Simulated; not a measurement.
# ScAs: how the settings move a single-point run

How sensitive is a single-point run of ScAs to its settings? A reference run comes first, then one run with altered input.

Method: reference: DFT, PBE, all-electron LAPW, scalar-relativistic.

## 1. The system as given

Symmetry: Fm-3m, No. 225, cubic system. The conventional cell has a = 5.464 Å, b = 5.464 Å, c = 5.464 Å, α = 90.00°, β = 90.00°, γ = 90.00°. Sc (site symmetry m-3m) has 6 As at 2.73 Å in its first shell of neighbours. Around As (site symmetry m-3m) lie 6 Sc at 2.73 Å.

Structure file:

```cif
data_structure
_symmetry_space_group_name_H-M 'P 1'
_symmetry_Int_Tables_number 1
_cell_length_a 3.8636
_cell_length_b 3.8636
_cell_length_c 3.8636
_cell_angle_alpha 60.000
_cell_angle_beta 60.000
_cell_angle_gamma 60.000
_cell_volume 40.78
loop_
_atom_site_label
_atom_site_type_symbol
_atom_site_fract_x
_atom_site_fract_y
_atom_site_fract_z
_atom_site_occupancy
Sc1 Sc 0.00000 0.00000 0.00000 1
As1 As 0.50000 0.50000 0.50000 1
```

## 2. Reference

input.yaml

```yaml
crystal:
  lattice:
    - [0.0, 2.732, 2.732]
    - [2.732, 0.0, 2.732]
    - [2.732, 2.732, 0.0]
  atoms:
    - { symbol: Sc, position: [0.0, 0.0, 0.0] }
    - { symbol: As, position: [0.5, 0.5, 0.5] }
kpoints:
  mp_grid: { grid: [10, 10, 10] }
scf:
  occupations: { method: fermi_dirac, width: 0.05 }
hamiltonian:
  xc: pbe
  pseudopotentials: { kind: all_electron, lapw: { basis_error: 0.001 } }
output:
  forces: true
  stress: true
  eigenvalues: true
  populations: true
```

Launch:

```console
$ dft run input.yaml --threads 1 --pin off --max-ram 2048MiB --backend cpu --events-out ev --progress --plain --runs-dir out
```

## 3. Changing settings: mp_grid.shift [0.5, 0.5, 0.5]

input.yaml, as its differences from that of step 2:

```diff
@@ -9,3 +9,3 @@
 kpoints:
-  mp_grid: { grid: [10, 10, 10] }
+  mp_grid: { grid: [10, 10, 10], shift: [0.5, 0.5, 0.5] }
 scf:
```

Before running it: what results should come out? Wanted: for each run, ending; energy change; pressure; gap; force.

**Answer**, as computed:

| run | ending | energy change | pressure (GPa) | gap (eV) | force (eV/Å) | cycles | time |
| --- | --- | --- | --- | --- | --- | --- | --- |
| reference | converged | 0 | 0.9 | 0.00 | 0.00 | 8 | 10 s |
| 1: mp_grid.shift [0.5, 0.5, 0.5] | converged | -0.7 meV/atom | 0.9 | 0.00 | 0.00 | 8 | 22 s |

Residual by cycle in the longest SCF loop of each run; runs are numbered as in the table. The quantity is the density residual dr2, in eV.

```
cycle  reference    run 1
    1      0.814    0.805
    2      0.141    0.132
    3     0.0313   0.0132
    4     6.2e-4  0.00389
    5     6.2e-5   2.9e-4
    6     1.8e-6   2.2e-5
    7     1.5e-7   3.2e-7
    8     6.8e-9  6.8e-10
```

Changing the k-point mesh moves the energy by -0.7 meV/atom. The energy is not variational in the mesh, so the sign tells nothing. Cost: 22 s against 10 s.

Hardware for the timed runs behind this: one thread of Arm Neoverse V1. The hosts were shared with other jobs. The program was a development build.
